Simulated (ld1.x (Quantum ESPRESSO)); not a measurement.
# Nd: generating and testing an ultrasoft potential, part 2 of 2

Task: generate the file, and judge it by its errors in other configurations, its logarithmic derivatives, its ghosts and its cutoff.

ld1.x (Quantum ESPRESSO) 7.5; LDA (PW92), scalar-relativistic. The steps go on from the part before.

## Step 3: Configuration tests

File Nd.test.in:

```
 &input
   title='Nd', zed=60., rel=1, dft='PW', iswitch=2,
   config='[Xe] 4f4 5d0 6s2 6p0'
 /
 &test
   file_pseudo='Nd.UPF', nconf=10,
   configts(1)='4f4 5s2 5p6 5d0 6s2 6p0',
   configts(2)='4f4 5s2 5p6 5d0 6s1 6p0',
   configts(3)='4f4 5s2 5p6 5d0 6s0 6p0',
   configts(4)='4f3 5s2 5p6 5d0 6s0 6p0',
   configts(5)='4f4 5s1 5p6 5d0 6s2 6p0',
   configts(6)='4f3 5s2 5p6 5d1 6s1 6p0',
   configts(7)='4f4 5s2 5p6 5d1 6s0 6p0',
   configts(8)='4f4 5s2 5p6 5d1 6s1 6p0',
   configts(9)='4f4 5s2 5p6 5d0 6s2 6p0', lsdts(9)=1,
   configts(10)='4f4 5s2 5p6 5d0 6s1 6p0', lsdts(10)=1
 /
```

Launch:

```
$ ld1.x < Nd.test.in > Nd.test.out
```

Nd.test.out, the pseudopotential blocks, each with the warnings that came before it:

```text
     ---------------------- Testing the pseudopotential ----------------------

     Nd
     scalar relativistic calculation

     atomic number is 60.00   valence charge is 14.00
     dft =PW   lsd =0 sic =0 latt =0  beta=0.20 tr2=1.0E-14
     mesh =1257 r(mesh) = 100.04854 xmin = -7.00 dx = 0.01250

     n l     nl             e AE (Ry)        e PS (Ry)    De AE-PS (Ry)
     4 3     4F   1( 4.00)       -0.14255       -0.14252       -0.00003
     1 0     5S   1( 2.00)       -2.98235       -2.98233       -0.00002
     2 1     5P   1( 6.00)       -1.62902       -1.62900       -0.00002
     3 2     5D   1( 0.00)       -0.15111       -0.15110       -0.00001
     2 0     6S   1( 2.00)       -0.26713       -0.26713       -0.00001
     3 1     6P   1( 0.00)       -0.09388       -0.09388       -0.00000

     eps = 4.9E-15  iter =  9

     Etot =  -19234.194584 Ry,   -9617.097292 Ha, -261694.548981 eV
     Etotps =  -147.131736 Ry,     -73.565868 Ha,   -2001.829245 eV

     Ekin =      32.099643 Ry,      16.049822 Ha,     436.737894 eV
     Encl =    -248.736167 Ry,    -124.368084 Ha,   -3384.227963 eV
     Ehrt =     101.606030 Ry,      50.803015 Ha,    1382.420458 eV
     Ecxc =     -51.198808 Ry,     -25.599404 Ha,    -696.595272 eV
     (Ecc =     -31.261003 Ry,     -15.630501 Ha,    -425.327613 eV)
     Epseu=      19.097567 Ry,       9.548784 Ha,     259.835637 eV

     ---------------------- End of pseudopotential test ----------------------

     ---------------------- Testing the pseudopotential ----------------------

     Nd
     [...]
     n l     nl             e AE (Ry)        e PS (Ry)    De AE-PS (Ry)
     4 3     4F   1( 4.00)       -0.58186       -0.58236        0.00050
     1 0     5S   1( 2.00)       -3.42683       -3.42682       -0.00001
     2 1     5P   1( 6.00)       -2.07189       -2.07162       -0.00027
     3 2     5D   1( 0.00)       -0.55350       -0.55338       -0.00012
     2 0     6S   1( 1.00)       -0.62104       -0.62096       -0.00009
     3 1     6P   1( 0.00)       -0.39523       -0.39540        0.00017

     eps = 5.8E-15  iter = 12

     Etot =  -19233.754247 Ry,   -9616.877123 Ha, -261688.557883 eV
     Etotps =  -146.691279 Ry,     -73.345639 Ha,   -1995.836519 eV
     dEtot_ae =       0.440338 Ry
     dEtot_ps =       0.440457 Ry,   Delta E=      -0.000120 Ry

     [...]
     ---------------------- End of pseudopotential test ----------------------

     ---------------------- Testing the pseudopotential ----------------------

     Nd
     [...]
     n l     nl             e AE (Ry)        e PS (Ry)    De AE-PS (Ry)
     4 3     4F   1( 4.00)       -1.09207       -1.09405        0.00197
     1 0     5S   1( 2.00)       -3.94323       -3.94325        0.00003
     2 1     5P   1( 6.00)       -2.58370       -2.58313       -0.00057
     3 2     5D   1( 0.00)       -1.00767       -1.00736       -0.00031
     2 0     6S   1( 0.00)       -0.98535       -0.98516       -0.00018
     3 1     6P   1( 0.00)       -0.69814       -0.69872        0.00058

     eps = 1.2E-15  iter = 11

     Etot =  -19232.946895 Ry,   -9616.473447 Ha, -261677.573301 eV
     Etotps =  -145.883805 Ry,     -72.941902 Ha,   -1984.850277 eV
     dEtot_ae =       1.247689 Ry
     dEtot_ps =       1.247931 Ry,   Delta E=      -0.000242 Ry

     [...]
     ---------------------- End of pseudopotential test ----------------------

     Warning: n=4, l=3 expected 0 nodes, found 1
     ---------------------- Testing the pseudopotential ----------------------

     Nd
     [...]
     n l     nl             e AE (Ry)        e PS (Ry)    De AE-PS (Ry)
     4 3     4F   1( 3.00)       -2.28713       -2.29555        0.00842  !
     1 0     5S   1( 2.00)       -4.97482       -4.97588        0.00106
     2 1     5P   1( 6.00)       -3.54546       -3.55301        0.00755  !
     3 2     5D   1( 0.00)       -1.78458       -1.78618        0.00159
     2 0     6S   1( 0.00)       -1.56808       -1.57907        0.01099  !
     3 1     6P   1( 0.00)       -1.20089       -1.17334       -0.02755  !

     eps = 4.1E-15  iter = 12

     Etot =  -19231.274015 Ry,   -9615.637007 Ha, -261654.812609 eV
     Etotps =  -144.212701 Ry,     -72.106350 Ha,   -1962.113751 eV
     dEtot_ae =       2.920569 Ry
     dEtot_ps =       2.919035 Ry,   Delta E=       0.001535 Ry

     [...]
     ---------------------- End of pseudopotential test ----------------------

     ---------------------- Testing the pseudopotential ----------------------

     Nd
     [...]
     n l     nl             e AE (Ry)        e PS (Ry)    De AE-PS (Ry)
     4 3     4F   1( 4.00)       -0.97255       -0.96369       -0.00886  !
     1 0     5S   1( 1.00)       -3.78686       -3.78663       -0.00023
     2 1     5P   1( 6.00)       -2.39201       -2.39322        0.00121
     3 2     5D   1( 0.00)       -0.74959       -0.74961        0.00003
     2 0     6S   1( 2.00)       -0.72566       -0.72542       -0.00024
     3 1     6P   1( 0.00)       -0.46417       -0.46442        0.00025

     eps = 3.2E-15  iter = 15

     Etot =  -19230.823500 Ry,   -9615.411750 Ha, -261648.683047 eV
     Etotps =  -143.758662 Ry,     -71.879331 Ha,   -1955.936242 eV
     dEtot_ae =       3.371084 Ry
     dEtot_ps =       3.373074 Ry,   Delta E=      -0.001990 Ry

     [...]
     ---------------------- End of pseudopotential test ----------------------

     ---------------------- Testing the pseudopotential ----------------------

     Nd
     [...]
     n l     nl             e AE (Ry)        e PS (Ry)    De AE-PS (Ry)
     4 3     4F   1( 3.00)       -0.97505       -0.96855       -0.00650  !
     1 0     5S   1( 2.00)       -3.67311       -3.66737       -0.00574  !
     2 1     5P   1( 6.00)       -2.26936       -2.27109        0.00172
     3 2     5D   1( 1.00)       -0.64516       -0.64288       -0.00228
     2 0     6S   1( 1.00)       -0.66310       -0.66552        0.00242
     3 1     6P   1( 0.00)       -0.41987       -0.40945       -0.01042  !

     eps = 8.7E-15  iter = 18

     Etot =  -19233.579654 Ry,   -9616.789827 Ha, -261686.182435 eV
     Etotps =  -146.522882 Ry,     -73.261441 Ha,   -1993.545367 eV
     dEtot_ae =       0.614930 Ry
     dEtot_ps =       0.608854 Ry,   Delta E=       0.006076 Ry

     [...]
     ---------------------- End of pseudopotential test ----------------------

     ---------------------- Testing the pseudopotential ----------------------

     Nd
     [...]
     n l     nl             e AE (Ry)        e PS (Ry)    De AE-PS (Ry)
     4 3     4F   1( 4.00)       -0.45445       -0.45661        0.00216
     1 0     5S   1( 2.00)       -3.29294       -3.29261       -0.00034
     2 1     5P   1( 6.00)       -1.94550       -1.94520       -0.00029
     3 2     5D   1( 1.00)       -0.46443       -0.46396       -0.00047
     2 0     6S   1( 0.00)       -0.55777       -0.55782        0.00005
     3 1     6P   1( 0.00)       -0.34521       -0.34479       -0.00042

     eps = 7.1E-16  iter = 12

     Etot =  -19233.672952 Ry,   -9616.836476 Ha, -261687.451817 eV
     Etotps =  -146.609624 Ry,     -73.304812 Ha,   -1994.725555 eV
     dEtot_ae =       0.521632 Ry
     dEtot_ps =       0.522112 Ry,   Delta E=      -0.000480 Ry

     [...]
     ---------------------- End of pseudopotential test ----------------------

     ---------------------- Testing the pseudopotential ----------------------

     Nd
     [...]
     n l     nl             e AE (Ry)        e PS (Ry)    De AE-PS (Ry)
     4 3     4F   1( 4.00)       -0.06315       -0.06425        0.00110
     1 0     5S   1( 2.00)       -2.89552       -2.89522       -0.00029
     2 1     5P   1( 6.00)       -1.54688       -1.54696        0.00008
     3 2     5D   1( 1.00)       -0.10369       -0.10354       -0.00014
     2 0     6S   1( 1.00)       -0.23862       -0.23877        0.00015
     3 1     6P   1( 0.00)       -0.08070       -0.08052       -0.00018

     eps = 9.1E-16  iter = 15

     Etot =  -19234.068266 Ry,   -9617.034133 Ha, -261692.830331 eV
     Etotps =  -147.005151 Ry,     -73.502576 Ha,   -2000.106976 eV
     dEtot_ae =       0.126318 Ry
     dEtot_ps =       0.126584 Ry,   Delta E=      -0.000266 Ry

     [...]
     ---------------------- End of pseudopotential test ----------------------
```

2 tests gave no usable energy difference; the test run stopped with "negative rho".

The tests as a table, with energies relative to 4f4 5s2 5p6 5d0 6s2 6p0. A star marks tests that logged a warning.

| valence configuration | charge | ΔE all-electron (eV) | error AE − PS (meV) |
| --- | --- | --- | --- |
| 4f4 5s2 5p6 5d0 6s1 6p0 | +1 | 5.991 | -1.6 |
| 4f4 5s2 5p6 5d0 6s0 6p0 | +2 | 16.976 | -3.3 |
| 4f3 5s2 5p6 5d0 6s0 6p0 * | +3 | 39.736 | +21 |
| 4f4 5s1 5p6 5d0 6s2 6p0 | +1 | 45.866 | -27 |
| 4f3 5s2 5p6 5d1 6s1 6p0 | +1 | 8.367 | +83 |
| 4f4 5s2 5p6 5d1 6s0 6p0 | +1 | 7.097 | -6.5 |
| 4f4 5s2 5p6 5d1 6s1 6p0 | 0 | 1.719 | -3.6 |

## Step 4: Does it scatter like the atom?

Taken from the files of the generation run. The phase is arctan(r·u′/u) with u = r·R, unwrapped, with energies in Ry. A pole is an energy at which the radial function vanishes at the test radius. The pseudo phase is shifted by a multiple of π to meet the all-electron one at the reference energy. Levels narrower than the energy grid can be missing from the poles. Left out: p, where the overlap operator is not positive , so their phases aren't trusted. The last column is the largest difference on the grid between −1 and +1 Ry.

```tsv
channel	radius (bohr)	reference (Ry)	poles AE	poles PS	window around the reference with phases within 0.05 rad (Ry)	largest difference near zero (rad)
s	3.04	-0.27	-2.91, 2.61	-2.91, 2.40, 4.93	below 3.0	0.006
d	3.04	-0.15	0.68	0.69	below 2.6	0.000
f	3.04	-0.14	-0.09, 3.30	-0.09, 3.31	the whole range	0.000
```

Phases (rad) along the scan:

| E (Ry) | s AE | s PS | d AE | d PS |
| --- | --- | --- | --- | --- |
| -5.00 | 1.403 | 1.403 | 1.420 | 1.419 |
| -4.48 | 1.388 | 1.388 | 1.411 | 1.410 |
| -3.96 | 1.365 | 1.365 | 1.399 | 1.399 |
| -3.44 | 1.312 | 1.312 | 1.385 | 1.385 |
| -2.92 | -1.562 | -1.562 | 1.367 | 1.367 |
| -2.40 | -1.764 | -1.764 | 1.343 | 1.342 |
| -1.88 | -1.821 | -1.821 | 1.305 | 1.305 |
| -1.36 | -1.888 | -1.889 | 1.239 | 1.239 |
| -0.84 | -2.005 | -2.006 | 1.082 | 1.082 |
| -0.32 | -2.292 | -2.292 | 0.239 | 0.239 |
| 0.20 | -3.268 | -3.271 | -1.318 | -1.318 |
| 0.72 | -4.219 | -4.224 | -1.581 | -1.581 |
| 1.24 | -4.497 | -4.505 | -1.700 | -1.700 |
| 1.76 | -4.614 | -4.624 | -1.815 | -1.816 |
| 2.28 | -4.681 | -4.698 | -2.016 | -2.026 |
| 2.80 | -4.729 | -4.764 | -2.701 | -2.800 |
| 3.32 | -4.770 | -4.865 | -4.039 | -4.130 |
| 3.84 | -4.812 | -5.904 | -4.425 | -4.469 |
| 4.36 | -4.864 | -7.737 | -4.558 | -4.592 |
| 4.88 | -4.941 | -7.848 | -4.628 | -4.660 |

## Step 5: Cutoff and ghost test in a Bessel basis

A separate test, outside the generator: the pseudo-atom's Hamiltonian at the reference potential is diagonalised in spherical Bessel functions j_l(qr) that vanish at 20 bohr, with q² up to the cutoff.

No cutoffs are read. The overlap operator is not positive in p (lowest eigenvalue -0.043), so the test is not defined there. The ghost test is not conclusive.

## Step 6: What came out

What follows sums up all 2 parts.

| quantity | value |
| --- | --- |
| cutoffs | not determined |
| bound ghosts | not determined |
| largest test error (AE − PS) | +83 meV, for 4f3 5s2 5p6 5d1 6s1 6p0 (2 tests unsolved) |
| largest phase difference near zero energy, channels read | 0.006 rad |
| lowest eigenvalue of the overlap (Bessel basis) | -0.043 (p) |
| density cutoff estimated by the generator | 315 Ry |

The overlap operator is not positive definite in p, so a plane-wave run would break down once the basis is large enough. The worst unpolarised test, 4f3 5s2 5p6 5d1 6s1 6p0, is off by 83 meV on 8.4 eV; by total energies transferability rates as fair where solved. The test run broke off, so later configurations gave nothing; the verdict rests on few tests. No cutoffs are read. Ghosts could not be judged. Near zero energy the phases of the channels with partial waves that could be evaluated agree within 0.006 rad. These are tests on the free atom; a crystal test is still owed.

The calculation behind this took 3.1 s of wall time on one thread of Arm Neoverse V1. The machine was shared, so the time is rough.
